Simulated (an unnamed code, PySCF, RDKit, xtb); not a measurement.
**CH3F3MoOS: which of the isomers drawn lies lowest?**

Which of a sample of isomers of CH3F3MoOS is the most stable in the gas at 298.15 K, and what are its properties? The sample is small against all isomers, and the most stable one of this formula need not be in it. One structure proposed beforehand is put among the starts (marked given), to see whether the search confirms or beats it.

Plan: many cheap relaxations first (GFN2-xTB), then density-functional screening, relaxation at PBE0-D4/def2-SVP, vibrations (at GFN2-xTB) and a final energy. The numbers are computed, not measured.

3 further runs of the same task are left out: 3 set aside as unsound or not needed.

### 1 Possible bonding patterns

Isomers were drawn by moving bonds and hydrogen atoms under normal valences; this is a sample, not all of them. O–O, O–halogen and N–halogen bonds and N–N–N chains are not drawn. That gives 1 candidate.

| label | SMILES | spin |
| --- | --- | --- |
| c108 | C[O][Mo]([F])([F])([F])=[S] | singlet |

Candidates are built by distance geometry, with a force field where one applies, in up to four conformers (letters a to d). 6 more come from a given structure, shaken or with two atoms exchanged.

### 2 Cheap relaxation of all starts

All 10 starts are relaxed the same way. One of them, c901 (given structure with two atoms exchanged), in full:

start.xyz reads:

```xyz
10
c901
C      0.453400    -1.759700    -0.090000
F     -2.010400     0.384400    -0.250700
F     -0.739100     2.877900    -0.898300
F     -1.243700     2.837800     1.353900
Mo    -0.031500     1.271700     0.219600
O      2.063500     0.939700    -0.283200
S     -0.115500    -0.683600     0.680800
H      0.990700    -1.304000    -0.975000
H     -0.429000    -2.369400    -0.310600
H      1.144700    -2.245900     0.556500
```

Started as:

```bash
$ xtb start.xyz --gfn 2 --opt
```

Standard output, cut to the lines that bear on the results:

```text
* xtb version 6.7.1
[...]
          :  # basis functions                  43          :
[...]
          :  # electrons                        46          :
[...]
          :  Hamiltonian                  GFN2-xTB          :
[...]
          :  net charge                          0          :
          :  unpaired electrons                  0          :
[...]
   *** convergence criteria satisfied after 29 iterations ***
[...]
   *** GEOMETRY OPTIMIZATION CONVERGED AFTER 46 ITERATIONS ***
[...]
   *** convergence criteria satisfied after 3 iterations ***
[...]
         ::                     SUMMARY                     ::
         :::::::::::::::::::::::::::::::::::::::::::::::::::::
         :: total energy             -27.450482082671 Eh    ::
         :: gradient norm              0.000686771945 Eh/a0 ::
         :: HOMO-LUMO gap              2.150785300402 eV    ::
         ::.................................................::
         :: SCC energy               -27.561014355571 Eh    ::
         :: -> isotropic ES            0.144020106540 Eh    ::
         :: -> anisotropic ES         -0.010803707225 Eh    ::
         :: -> anisotropic XC          0.005914972526 Eh    ::
         :: -> dispersion             -0.008420848048 Eh    ::
         :: repulsion energy           0.110532272901 Eh    ::
         :: add. restraining           0.000000000000 Eh    ::
         :: total charge               0.000000000000 e     ::
         :::::::::::::::::::::::::::::::::::::::::::::::::::::
[...]
        23        2.0000           -0.4343326             -11.8188 (HOMO)
        24                         -0.3552927              -9.6680 (LUMO)
[...]
     #   Z          covCN         q      C6AA      α(0)
     1   6 C        3.753    -0.089    22.251     6.727
     2   9 F        0.736    -0.330    12.676     4.205
     3   9 F        0.736    -0.345    12.851     4.234
     4   9 F        0.737    -0.312    12.466     4.170
     5  42 Mo       3.935     1.259   320.755    36.837
     6   8 O        0.804    -0.500    23.811     6.541
     7  16 S        1.882    -0.031   142.325    20.079
     8   1 H        0.925     0.118     1.633     1.999
     9   1 H        0.925     0.115     1.656     2.012
    10   1 H        0.925     0.115     1.652     2.010
[...]
     #   Z sym  total        # sym  WBO       # sym  WBO       # sym  WBO
 ---------------------------------------------------------------------------
     1   6 C    3.947 --     7 S    0.975    10 H    0.970     8 H    0.952
                             9 H    0.946
     2   9 F    1.178 --     5 Mo   1.012
     3   9 F    1.161 --     5 Mo   0.976
     4   9 F    1.210 --     5 Mo   1.044
     5  42 Mo   6.675 --     6 O    2.067     7 S    1.439     4 F    1.044
                             2 F    1.012     3 F    0.976
     6   8 O    2.321 --     5 Mo   2.067
     7  16 S    2.652 --     5 Mo   1.439     1 C    0.975
     8   1 H    0.986 --     1 C    0.952
     9   1 H    0.987 --     1 C    0.946
    10   1 H    0.986 --     1 C    0.970
 ---------------------------------------------------------------------------
[...]
molecular dipole:
                 x           y           z       tot (Debye)
 q only:        0.147      -2.077       0.303
   full:       -0.136      -1.183      -0.014       3.028
molecular quadrupole (traceless):
[...]
          | TOTAL ENERGY              -27.450482082671 Eh   |
          | GRADIENT NORM               0.000686771945 Eh/α |
          | HOMO-LUMO GAP               2.150785300402 eV   |
           -------------------------------------------------
[...]
```

### 3 What the search left

9 of the 10 relaxations converged; 4 ended on a minimum already found. 5 distinct structures remain:

| label | start | SMILES after | spin | energy (kcal/mol) | note |
| --- | --- | --- | --- | --- | --- |
| c108c | drawn | C[O][Mo]([F])([F])([F])=[S] | singlet | 0.0 |  |
| c108a | given | C[O][Mo]([F])([F])([F])=[S] | singlet | 0.1 |  |
| c901 | altered | [CH3][S][Mo]([O])([F])([F])[F] ‡ | singlet | 26.0 |  |
| c159 | altered | [CH3][F].[O][Mo]([F])([F])[S] ‡ | singlet | 51.2 | loosely bound |
| c108d | drawn | [CH3][O][Mo]([F])([F])[S][F] ‡ | singlet | 63.7 | bonds changed |

‡ marks the bonded skeleton alone, with all bonds drawn single: no Lewis structure was assigned that passes a check against the bond lengths.

### 4 Screening with a density functional

A choice of the minima (the low ones first, few conformers of a pattern, up to a cap) and the lowest that fell apart get a single point at r2SCAN-D4/def2-SVP on the tight-binding geometry, and one at HF/STO-3G for comparison. The lowest singlets are also tried as triplets at the same geometry (label ending in t). The first, c108a:

input.yaml reads:

```yaml
crystal:
  periodic: [false, false, false]
  atoms:
    - symbol: C
      position_ang: [0.245847, -1.778364, 0.059743]
    - symbol: F
      position_ang: [-0.523299, 1.193956, -1.840530]
    - symbol: F
      position_ang: [-1.174532, 2.803317, -0.162555]
    - symbol: F
      position_ang: [-0.821663, 1.269238, 1.666443]
    - symbol: Mo
      position_ang: [-0.304330, 1.267193, -0.056232]
    - symbol: O
      position_ang: [-0.022811, -0.423510, 0.005488]
    - symbol: S
      position_ang: [1.716950, 2.020409, 0.104244]
    - symbol: H
      position_ang: [1.090448, -2.000108, -0.606603]
    - symbol: H
      position_ang: [-0.633118, -2.353233, -0.258024]
    - symbol: H
      position_ang: [0.509609, -2.049998, 1.091026]
basis:
  gaussian:
    orbitals: def2-SVP
output:
  orbitals: {seedname: orbitals}
hamiltonian:
  xc: {name: r2SCAN}
  dispersion: d4
scf:
  lower_state_search: "off"
```

Started as:

```bash
$ dft run input.yaml --threads 2 --pin off --max-ram 6090MiB --events-out events.jsonl --progress --plain --runs-dir runs
```

Standard output, cut to the lines that bear on the results:

```text
Warning: RAYON_NUM_THREADS=2 ignored (pool sized by the plan → 2); use --threads N
Functional definition: r2SCAN
  name "r2SCAN"
[...]
1427 factors; their error is unknown
[...]
mean field -23962.96444499 eV, -880.6227006727 hartree, gradient 7.9e-6 eV, S^2 0.000000; 0 other end points of the search recorded, 0 dependent functions left out
reference -23962.96446995 eV, -880.6227015900 hartree; 37, 37 occupied and 97, 97 virtual orbitals, 1427 factors
Total energy: -23963.03176042 eV, -880.6251744690 hartree
Checks for a lower state left out: stability, starts, cluster_reference, orbital_swaps, neighbouring_geometries, increment
```

Run time: 2.2 s. Hardware: 2 threads of Intel Xeon Platinum 8488C (Sapphire Rapids), shared host; peak memory 0.19 GiB.

Relative energies in kcal/mol, each column from its lowest structure that stays in one piece:

| label | SMILES | spin | GFN2-xTB | HF/STO-3G | r2SCAN-D4/def2-SVP |
| --- | --- | --- | --- | --- | --- |
| c108c | C[O][Mo]([F])([F])([F])=[S] | singlet | 0.0 | 1.3 | 0.0 |
| c108a | C[O][Mo]([F])([F])([F])=[S] | singlet | 0.1 | 1.8 | 0.5 |
| c159 | [CH3][F].[O][Mo]([F])([F])[S] ‡ | singlet | 51.2 | 4.3 | 6.0 |
| c901 | [CH3][S][Mo]([O])([F])([F])[F] ‡ | singlet | 26.0 | 0.0 | 6.4 |
| c108ct | C[O][Mo]([F])([F])([F])=[S] | triplet | – | – | 61.0 |
| c159t | [CH3][F].[O][Mo]([F])([F])[S] ‡ | triplet | – | – | 62.7 |

‡ marks the bonded skeleton alone, with all bonds drawn single: no Lewis structure was assigned that passes a check against the bond lengths.

### 5 Refinement at PBE0-D4/def2-SVP

4 candidates are relaxed at PBE0-D4/def2-SVP (chosen among the lowest in one piece). The first, c108a:

input.yaml reads:

```yaml
crystal:
  periodic: [false, false, false]
  atoms:
    - {symbol: C, position_ang: [0.245847, -1.778364, 0.059743]}
    - {symbol: F, position_ang: [-0.523299, 1.193956, -1.840530]}
    - {symbol: F, position_ang: [-1.174532, 2.803317, -0.162555]}
    - {symbol: F, position_ang: [-0.821663, 1.269238, 1.666443]}
    - {symbol: Mo, position_ang: [-0.304330, 1.267193, -0.056232]}
    - {symbol: O, position_ang: [-0.022811, -0.423510, 0.005488]}
    - {symbol: S, position_ang: [1.716950, 2.020409, 0.104244]}
    - {symbol: H, position_ang: [1.090448, -2.000108, -0.606603]}
    - {symbol: H, position_ang: [-0.633118, -2.353233, -0.258024]}
    - {symbol: H, position_ang: [0.509609, -2.049998, 1.091026]}
basis:
  gaussian:
    orbitals: def2-SVP
hamiltonian:
  xc: pbe0
  dispersion: d4
scf:
  lower_state_search: "off"
relax:
  f_tol: 0.006
```

Started as:

```bash
$ dft run input.yaml --threads 2 --pin off --max-ram 6090MiB --events-out events.jsonl --progress --plain --runs-dir runs
```

Standard output, cut to the lines that bear on the results:

```text
Warning: RAYON_NUM_THREADS=2 ignored (pool sized by the plan → 2); use --threads N
[...]
Functional definition: PBE0
  name "PBE0"
[...]
1428 factors; integrals over basis functions are off by at most 2.9e-4 eV
[...]
mean field -23951.55518341 eV, -880.2034180429 hartree, gradient 6.4e-6 eV, S^2 0.000000; 0 other end points of the search recorded, 0 dependent functions left out
[...]
reference -23951.55523762 eV, -880.2034200354 hartree; 37, 37 occupied and 97, 97 virtual orbitals, 1428 factors
relax step   1: F+E_penalty+E_count = -23951.78787331 eV  Δ(F+E_penalty+E_count) = +0.000e0 eV  max|allowed force component| = 5.202e0 eV/Å  Δτ_max = 0.0000 Å  (19 SCF iters, accepted)
[...]
relax step   8: F+E_penalty+E_count = -23952.41913170 eV  Δ(F+E_penalty+E_count) = -4.189e-3 eV  max|allowed force component| = 3.495e-1 eV/Å  Δτ_max = 0.1463 Å  (23 SCF iters, accepted)
[...]
Atom 1 at    -0.624546     1.436007    -1.919798 Å, force    -0.000126    -0.000314     0.001364 eV/Å
Atom 2 at    -1.443428     2.520420     0.196206 Å, force     0.003173    -0.000102    -0.000828 eV/Å
Atom 3 at    -0.519553     0.721018     1.573874 Å, force     0.001202    -0.000302     0.000800 eV/Å
Atom 4 at    -0.113421     1.292880    -0.153382 Å, force    -0.003517    -0.000432    -0.002139 eV/Å
Atom 5 at     0.398156    -0.437934    -0.405851 Å, force    -0.001759    -0.004244     0.001457 eV/Å
Atom 6 at     1.663732     2.361999     0.009220 Å, force    -0.000474     0.000662     0.001194 eV/Å
Atom 7 at     1.179913    -2.260409     0.063603 Å, force    -0.000984     0.000854    -0.000137 eV/Å
Atom 8 at    -0.508037    -2.274954    -0.552183 Å, force     0.003928     0.002082     0.000421 eV/Å
Atom 9 at    -0.163969    -1.678306     1.113476 Å, force     0.000399     0.001870    -0.000452 eV/Å
Dipole moment:     0.243395    -0.729533     0.024238 e Å
Checks for a lower state left out: stability, starts, cluster_reference, orbital_swaps, neighbouring_geometries, increment
```

Wall time 1.7 min (2 threads of Intel Xeon Platinum 8488C (Sapphire Rapids), shared host); peak memory 0.36 GiB.

Energy change by step (eV): 0.0000, -0.6035, -0.6195, -0.6226, -0.6223, -0.6239, -0.6271, -0.6313, -0.6504, -0.6535, -0.6474, -0.6626, -0.6642, -0.6661, -0.6705, -0.6721, -0.6741, -0.6741, -0.6646, -0.6763, -0.6775, -0.6804, -0.6811, -0.6851, -0.6865, -0.6881, -0.6882, -0.6883, -0.6883, -0.6884.

After the run. Bond lengths: F2–Mo5 1.844 Å, F3–Mo5 1.843 Å, F4–Mo5 1.864 Å, C1–O6 1.394 Å, Mo5–O6 1.822 Å, Mo5–S7 2.080 Å, C1–H8 1.101 Å, C1–H9 1.102 Å, C1–H10 1.104 Å. Some angles: F2–Mo5–F3 86.0°, F2–Mo5–F4 148.3°, F2–Mo5–O6 91.1°, F2–Mo5–S7 105.8°, F3–Mo5–F4 82.6°, F3–Mo5–O6 149.5°, F3–Mo5–S7 105.0°, F4–Mo5–O6 84.2°, F4–Mo5–S7 105.7°, O6–Mo5–S7 105.0°.

### 6 The relaxed candidates

| label | spin | r2SCAN-D4/def2-SVP (kcal/mol) | PBE0-D4/def2-SVP, relaxed (kcal/mol) | time | note |
| --- | --- | --- | --- | --- | --- |
| c108c | singlet | 0.0 | 0.0 | 1.7 min | same minimum as c108a |
| c108a | singlet | 0.5 | 0.0 | 1.7 min |  |
| c901 | singlet | 6.4 | 0.4 | 46 s |  |
| c159 | singlet | 6.0 | 12.1 | 41 s | rearranged to [CH3][F][Mo]([O])([F])([F])[S] ‡ |

‡ marks the bonded skeleton alone, with all bonds drawn single: no Lewis structure was assigned that passes a check against the bond lengths.

c108c: Bond lengths: F2–Mo5 1.843 Å, F3–Mo5 1.864 Å, F4–Mo5 1.844 Å, C1–O6 1.393 Å, Mo5–O6 1.822 Å, Mo5–S7 2.080 Å, C1–H8 1.101 Å, C1–H9 1.102 Å, C1–H10 1.104 Å. Some angles: F2–Mo5–F3 82.6°, F2–Mo5–F4 86.0°, F2–Mo5–O6 149.5°, F2–Mo5–S7 105.0°, F3–Mo5–F4 148.3°, F3–Mo5–O6 84.1°, F3–Mo5–S7 105.7°, F4–Mo5–O6 91.1°, F4–Mo5–S7 105.8°, O6–Mo5–S7 105.0°.

c108a: Bond lengths: F2–Mo5 1.844 Å, F3–Mo5 1.843 Å, F4–Mo5 1.864 Å, C1–O6 1.394 Å, Mo5–O6 1.822 Å, Mo5–S7 2.080 Å, C1–H8 1.101 Å, C1–H9 1.102 Å, C1–H10 1.104 Å. Some angles: F2–Mo5–F3 86.0°, F2–Mo5–F4 148.3°, F2–Mo5–O6 91.1°, F2–Mo5–S7 105.8°, F3–Mo5–F4 82.6°, F3–Mo5–O6 149.5°, F3–Mo5–S7 105.0°, F4–Mo5–O6 84.2°, F4–Mo5–S7 105.7°, O6–Mo5–S7 105.0°.

c901: Bond lengths: F2–Mo5 1.852 Å, F3–Mo5 1.847 Å, F4–Mo5 1.842 Å, Mo5–O6 1.646 Å, C1–S7 1.814 Å, Mo5–S7 2.333 Å, C1–H8 1.099 Å, C1–H9 1.099 Å, C1–H10 1.098 Å. Some angles: F2–Mo5–F3 87.2°, F2–Mo5–F4 155.7°, F2–Mo5–O6 98.7°, F2–Mo5–S7 87.1°, F3–Mo5–F4 85.8°, F3–Mo5–O6 114.4°, F3–Mo5–S7 138.9°, F4–Mo5–O6 105.4°, F4–Mo5–S7 82.9°, O6–Mo5–S7 106.7°.

c159: Bond lengths: C1–F2 1.399 Å, F2–Mo5 2.420 Å, F3–Mo5 1.829 Å, F4–Mo5 1.845 Å, Mo5–O6 1.664 Å, Mo5–S7 2.112 Å, C1–H8 1.098 Å, C1–H9 1.098 Å, C1–H10 1.097 Å. Some angles: C1–F2–Mo5 122.1°, F2–Mo5–F3 168.4°, F2–Mo5–F4 70.9°, F2–Mo5–O6 78.1°, F2–Mo5–S7 84.9°, F3–Mo5–F4 98.8°, F3–Mo5–O6 103.9°, F3–Mo5–S7 104.9°, F4–Mo5–O6 120.9°, F4–Mo5–S7 116.8°.

### 7 Vibrations and thermal terms

The lowest few in one piece go on as finalists. In this search the thermal terms come from GFN2-xTB at its own nearest minimum. The first, c108a:

start.xyz reads:

```xyz
10
c108a
C      0.214254    -1.731820     0.077835
F     -0.624546     1.436007    -1.919798
F     -1.443428     2.520420     0.196206
F     -0.519553     0.721018     1.573874
Mo    -0.113421     1.292880    -0.153382
O      0.398156    -0.437934    -0.405851
S      1.663732     2.361999     0.009220
H      1.179913    -2.260409     0.063603
H     -0.508037    -2.274954    -0.552183
H     -0.163969    -1.678306     1.113476
```

Started as:

```bash
$ xtb start.xyz --gfn 2 --ohess tight
```

Standard output, cut to the lines that bear on the results:

```text
* xtb version 6.7.1
[...]
          :  # basis functions                  43          :
[...]
          :  # electrons                        46          :
[...]
          :  Hamiltonian                  GFN2-xTB          :
[...]
          :  net charge                          0          :
          :  unpaired electrons                  0          :
[...]
   *** convergence criteria satisfied after 14 iterations ***
[...]
   *** GEOMETRY OPTIMIZATION CONVERGED AFTER 19 ITERATIONS ***
[...]
   *** convergence criteria satisfied after 3 iterations ***
[...]
         ::                     SUMMARY                     ::
         :::::::::::::::::::::::::::::::::::::::::::::::::::::
         :: total energy             -27.491968795721 Eh    ::
         :: gradient norm              0.000452782405 Eh/a0 ::
         :: HOMO-LUMO gap              2.748322142943 eV    ::
         ::.................................................::
         :: SCC energy               -27.595728958833 Eh    ::
         :: -> isotropic ES            0.123824063338 Eh    ::
         :: -> anisotropic ES         -0.006224089789 Eh    ::
         :: -> anisotropic XC          0.003845129526 Eh    ::
         :: -> dispersion             -0.007934559010 Eh    ::
         :: repulsion energy           0.103760163111 Eh    ::
         :: add. restraining           0.000000000000 Eh    ::
         :: total charge               0.000000000000 e     ::
         :::::::::::::::::::::::::::::::::::::::::::::::::::::
[...]
        23        2.0000           -0.4168243             -11.3424 (HOMO)
        24                         -0.3158253              -8.5940 (LUMO)
[...]
molecular dipole:
                 x           y           z       tot (Debye)
 q only:        0.506      -2.142       0.035
   full:       -0.594      -2.361       0.026       6.188
molecular quadrupole (traceless):
[...]
          | TOTAL ENERGY              -27.491968795721 Eh   |
          | TOTAL ENTHALPY            -27.433547864722 Eh   |
          | TOTAL FREE ENERGY         -27.480422907097 Eh   |
          | GRADIENT NORM               0.000452768885 Eh/α |
[...]
```

### 8 Zero-point energy and free-energy terms

As xtb prints them, at 298.15 K, with its own treatment of low modes:

| label | SMILES | spin | lowest mode (cm⁻¹) | zero-point (kcal/mol) | G − E (kcal/mol) |
| --- | --- | --- | --- | --- | --- |
| c108a | C[O][Mo]([F])([F])([F])=[S] | singlet | 43 | 29.9 | 7.2 |
| c901 | [CH3][S][Mo]([O])([F])([F])[F] ‡ | singlet | 50 | 29.4 | 6.9 |
| c159 | [CH3][F][Mo]([O])([F])([F])[S] ‡ | singlet | 62 | 29.3 | 5.6 |

‡ marks the bonded skeleton alone, with all bonds drawn single: no Lewis structure was assigned that passes a check against the bond lengths.

### 9 Last filter: a higher level

Single points at CCSD(T)/def2-SVP + MP2/def2-TZVPP - MP2/def2-SVP on the refined geometries decide the order.

c108a, CCSD(T)/def2-SVP:

input.yaml reads:

```yaml
crystal:
  periodic: [false, false, false]
  atoms:
    - symbol: C
      position_ang: [0.214254, -1.731820, 0.077835]
    - symbol: F
      position_ang: [-0.624546, 1.436007, -1.919798]
    - symbol: F
      position_ang: [-1.443428, 2.520420, 0.196206]
    - symbol: F
      position_ang: [-0.519553, 0.721018, 1.573874]
    - symbol: Mo
      position_ang: [-0.113421, 1.292880, -0.153382]
    - symbol: O
      position_ang: [0.398156, -0.437934, -0.405851]
    - symbol: S
      position_ang: [1.663732, 2.361999, 0.009220]
    - symbol: H
      position_ang: [1.179913, -2.260409, 0.063603]
    - symbol: H
      position_ang: [-0.508037, -2.274954, -0.552183]
    - symbol: H
      position_ang: [-0.163969, -1.678306, 1.113476]
basis:
  gaussian: {orbitals: def2-SVP}
correlation: {method: ccsd_t, frozen_orbitals: {H: 0, S: 5, O: 1, F: 1, C: 1, Mo: 0}}
```

Started as:

```bash
$ dft run input.yaml --threads 2 --pin off --max-ram 6090MiB --events-out events.jsonl --progress --plain --runs-dir runs
```

Standard output, cut to the lines that bear on the results:

```text
Warning: RAYON_NUM_THREADS=2 ignored (pool sized by the plan → 2); use --threads N
Functional definition: HF
  name "HF"
[...]
1296 factors; integrals over basis functions are off by at most 1.4e-3 eV
[...]
mean field -23876.86168626 eV, -877.4584826518 hartree, gradient 1.3e-6 eV, S^2 0.000000; 1 other end points of the search recorded, 0 dependent functions left out; unrestricted orbitals would lower it
[...]
10 core orbitals not correlated: weight in the atoms' cores, before any rotation towards them, 1.000 or more for the frozen orbitals, at most 0.000 for the correlated occupied ones
reference -23876.86168626 eV, -877.4584826518 hartree; 27, 27 occupied and 97, 97 virtual orbitals, 1296 factors
second order -40.38990492 eV of doubles, -0.00000000 eV of singles
cycle   1  -36.59124204 eV  change     3.8e0 eV  update   3.5e-1
[...]
cycle  15  -39.11248883 eV  change   -9.0e-6 eV  update   9.9e-6
perturbative correction -1.79567884 eV, -0.0659899803 hartree
Total energy: -23917.76985393 eV, -878.9618300854 hartree
```

It took 52 s on 2 threads of Intel Xeon Platinum 8488C (Sapphire Rapids), shared host; peak memory 1.2 GiB.

(Part 1 of 2 ends here.)
